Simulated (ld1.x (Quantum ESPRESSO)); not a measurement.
# Probing ld1.x with odd inputs (Ag, TM), part 2 of 2

Aim: generate and test a potential, then make single odd or senseless changes to its input and see how the program answers each.

ld1.x (Quantum ESPRESSO) 7.5; PBEsol, scalar-relativistic. The steps go on from the part before.

### Step 4. Scattering by logarithmic derivatives

Taken from the files of the generation run. The phase is arctan(r·u′/u) with u = r·R, unwrapped, with energies in Ry. A pole is an energy at which the radial function vanishes at the test radius. The pseudo phase is shifted by a multiple of π to meet the all-electron one at the reference energy. Levels narrower than the energy grid can be missing from the poles. The last column is the largest difference on the grid between −1 and +1 Ry.

| channel | radius (bohr) | reference (Ry) | poles AE | poles PS | window around the reference with phases within 0.05 rad (Ry) | largest difference near zero (rad) |
| --- | --- | --- | --- | --- | --- | --- |
| s | 2.05 | -0.44 | none | 3.06 | below 0.5 | 0.070 |
| p | 2.05 | -4.44 | -4.25 | -4.24 | -4.6 to -1.6 | 0.375 |
| d | 2.05 | -0.69 | 0.04 | 0.10 | below 1.3 | 0.033 |

Phases (rad) along the scan:

```csv
E (Ry),p AE,p PS,d AE,d PS
-6.00,1.317,1.328,1.367,1.371
-5.48,1.274,1.288,1.357,1.362
-4.96,1.133,1.156,1.344,1.350
-4.44,-1.323,-1.324,1.329,1.336
-3.92,-1.689,-1.679,1.309,1.318
-3.40,-1.757,-1.740,1.284,1.294
-2.88,-1.796,-1.773,1.248,1.260
-2.36,-1.831,-1.800,1.190,1.206
-1.84,-1.868,-1.825,1.076,1.098
-1.32,-1.913,-1.852,0.731,0.766
-0.80,-1.971,-1.883,-0.753,-0.750
-0.28,-2.054,-1.920,-1.445,-1.436
0.24,-2.182,-1.968,-1.622,-1.601
0.76,-2.405,-2.030,-1.713,-1.679
1.28,-2.820,-2.117,-1.782,-1.732
1.80,-3.444,-2.245,-1.850,-1.776
2.32,-3.955,-2.445,-1.932,-1.819
2.84,-4.236,-2.767,-2.048,-1.866
3.36,-4.393,-3.223,-2.240,-1.921
3.88,-4.489,-3.680,-2.608,-1.993
4.40,-4.554,-4.001,-3.257,-2.092
4.92,-4.601,-4.201,-3.869,-2.239
```

### Step 5. Cutoff and ghost test in a Bessel basis

A separate test, outside the generator: the pseudo-atom's Hamiltonian at the reference potential is diagonalised in spherical Bessel functions j_l(qr) that vanish at 20 bohr, with q² up to the cutoff.

All-electron valence levels (Ry): 4p -4.4420, 5p -0.1399, 4d -0.6887, 5s -0.4431. The lowest levels of each channel (Ry) by cutoff; the last column sums, over occupied levels, occupation times the distance from the level at 400 Ry. A positive value at high cutoff is not a bound level.

```csv
cutoff (Ry),p #1,p #2,d #1,s #1,f #1,Σ f·Δε (mRy)
8,-1.7693,-0.0749,0.0143,-0.4302,0.0745,23076.2
15,-3.7361,-0.1058,0.0122,-0.4370,0.0745,11248.4
21,-4.2109,-0.1080,-0.0278,-0.4416,0.0745,7996.4
35,-4.3346,-0.1083,-0.4940,-0.4424,0.0745,2592.0
50,-4.3739,-0.1084,-0.6637,-0.4430,0.0745,658.3
60,-4.4057,-0.1085,-0.6821,-0.4430,0.0745,283.8
90,-4.4387,-0.1088,-0.6885,-0.4431,0.0745,21.3
120,-4.4397,-0.1088,-0.6886,-0.4431,0.0745,15.3
140,-4.4408,-0.1088,-0.6886,-0.4431,0.0745,7.9
160,-4.4418,-0.1088,-0.6886,-0.4431,0.0745,2.0
180,-4.4420,-0.1088,-0.6886,-0.4431,0.0745,0.7
230,-4.4420,-0.1088,-0.6886,-0.4431,0.0745,0.3
400,-4.4421,-0.1088,-0.6886,-0.4431,0.0745,0.0
```

The sum stays within 10 mRy from 140 Ry and within 1 mRy from 180 Ry. The sum leaves out empty levels, which can need more. Ghost test: no level below the all-electron spectrum of its channel (p, d, s, f tested).

### Step 6. Odd change: rel changed from 1 to 2

Ag.in

```
 &input
   title='Ag', zed=47., rel=2, dft='PBESOL', iswitch=3,
   config='[Kr] 4d10 5s0.75 5p0',
   nld=3, rlderiv=2.05, eminld=-6.0, emaxld=5.0, deld=0.02
 /
 &inputp
   pseudotype=2, tm=.true., lloc=0,
   nlcc=.false.,
   file_pseudopw='Ag.UPF', file_wfcaegen='ae.wfc', file_wfcncgen='nc.wfc', file_beta='beta', file_chi='chi'
 /
3
4P  2  1   6.00   0.00  1.10  1.10  0.0
4D  3  2  10.00   0.00  1.35  1.35  0.0
5S  1  0   0.75   0.00  1.90  1.90  0.0
 &test
   configts(1)='4p6 4d10 5s0.75 5p0'
 /
```

Command:

```
$ ld1.x < Ag.in > Ag.out
```

What the program wrote to Ag.out (without the banner and most projector matrices):

```text
[... the first 102 lines are left out ...]

     Computing logarithmic derivative in   2.05160
     Message from routine run_pseudo:
     Warning: convergence not achieved
     Computing logarithmic derivative in   2.05160
     Computing the partial wave expansion
       no projector for channel:   0
     R is outside the sphere for l=    1 j= 0.50
     R is outside the sphere for l=    1 j= 1.50

     ---------------------- Testing the pseudopotential ----------------------

     Ag
     dirac relativistic calculation

     atomic number is 47.00   valence charge is 17.00
     dft =PBESOL   lsd =0 sic =0 latt =0  beta=0.20 tr2=1.0E-14
     mesh =1237 r(mesh) =  99.46963 xmin = -7.00 dx = 0.01250

     n l  j  nl             e AE (Ry)       e PS (Ry)    De AE-PS (Ry)
     2 1 0.5 4P   1( 2.00)       -4.69868       -4.69869        0.00001
     2 1 1.5 4P   1( 4.00)       -4.32340       -4.32352        0.00012
     3 2 1.5 4D   1( 4.00)       -0.71367       -0.71363       -0.00004
     3 2 2.5 4D   1( 6.00)       -0.67250       -0.67253        0.00003
     1 0 0.5 5S   1( 0.75)       -0.44322       -0.44322       -0.00000
     3 1 0.5 5P   1( 0.00)       -0.14800       -0.11186       -0.03614  !
     3 1 1.5 5P   1( 0.00)       -0.13648       -0.10756       -0.02892  !

     eps = 1.4E-11  iter =201

     Etot =  -10629.323792 Ry,   -5314.661896 Ha, -144619.317625 eV
     Etotps =  -221.779801 Ry,    -110.889901 Ha,   -3017.467917 eV

     Ekin =     100.748798 Ry,      50.374399 Ha,    1370.757233 eV
     Encl =    -352.418134 Ry,    -176.209067 Ha,   -4794.892983 eV
     Ehrt =     194.935799 Ry,      97.467899 Ha,    2652.236657 eV
     Ecxc =     -22.914872 Ry,     -11.457436 Ha,    -311.772711 eV
     Epseu=    -142.131393 Ry,     -71.065696 Ha,   -1933.796113 eV

     ---------------------- End of pseudopotential test ----------------------
```

It took 1.9 s on 1 thread, shared host.

The program runs through. The occupied levels of its test differ from the all-electron ones by at most 0.00012 Ry, against 0.00008 Ry before the change. Levels of the reference alone can't show what the change does to scattering or transferability.

### Step 7. Odd change: angular momentum of 4D typed wrongly

Ag.in

```
 &input
   title='Ag', zed=47., rel=1, dft='PBESOL', iswitch=3,
   config='[Kr] 4d10 5s0.75 5p0',
   nld=3, rlderiv=2.05, eminld=-6.0, emaxld=5.0, deld=0.02
 /
 &inputp
   pseudotype=2, tm=.true., lloc=0,
   nlcc=.false.,
   file_pseudopw='Ag.UPF', file_wfcaegen='ae.wfc', file_wfcncgen='nc.wfc', file_beta='beta', file_chi='chi'
 /
3
4P  2  1   6.00   0.00  1.10  1.10  0.0
4D  3  3  10.00   0.00  1.35  1.35  0.0
5S  1  0   0.75   0.00  1.90  1.90  0.0
 &test
   configts(1)='4p6 4d10 5s0.75 5p0'
 /
```

Command:

```
$ ld1.x < Ag.in > Ag.out
```

What the program wrote to Ag.out (without the banner and most projector matrices):

```text
     Program LD1 v.7.5

 %%%%%%%%%%%%%%%%%%%%%%%%%%%%%%%%%%%%%%%%%%%%%%%%%%%%%%%%%%%%%%%%%%%%%%%%%%%%%%
     Error in routine read_psconfig (2):
     ps-label wrong?
 %%%%%%%%%%%%%%%%%%%%%%%%%%%%%%%%%%%%%%%%%%%%%%%%%%%%%%%%%%%%%%%%%%%%%%%%%%%%%%

     stopping ...
```

It took 0.62 s on 1 thread, shared host.

The program refuses the input: "read_psconfig: ps-label wrong?".

### Step 8. Results

This closing draws on all 2 parts.

The unchanged input:

| quantity | value |
| --- | --- |
| cutoffs for 10 and 1 mRy, occupied levels | 140 Ry and 180 Ry |
| bound ghosts | none found |
| largest test error (AE − PS) | -1036 meV, for 4p6 4d7 5s0 5p0 |
| largest phase difference near zero energy, channels read | 0.375 rad |

| odd change | end |
| --- | --- |
| rel changed from 1 to 2 | ran through |
| angular momentum of 4D typed wrongly | refused |

The unchanged input by itself. The worst unpolarised test, 4p6 4d7 5s0 5p0, is off by 1036 meV on 116.4 eV; by total energies transferability rates as poor. That test lies far up in energy; among those under 40 eV, nearer to bonding, the largest error is 710 meV. The potential is very hard: the looser tolerance needs 140 Ry. The slowest occupied level is 4p: taken alone it needs 160 Ry to come within 1 mRy, against 80 Ry for 4d. No bound ghost shows below the valence levels. Of the channels read, p scatters worst near zero energy, by up to 0.37 rad.

1 of the 2 changed inputs ran to the end; their files were not put through the further tests.
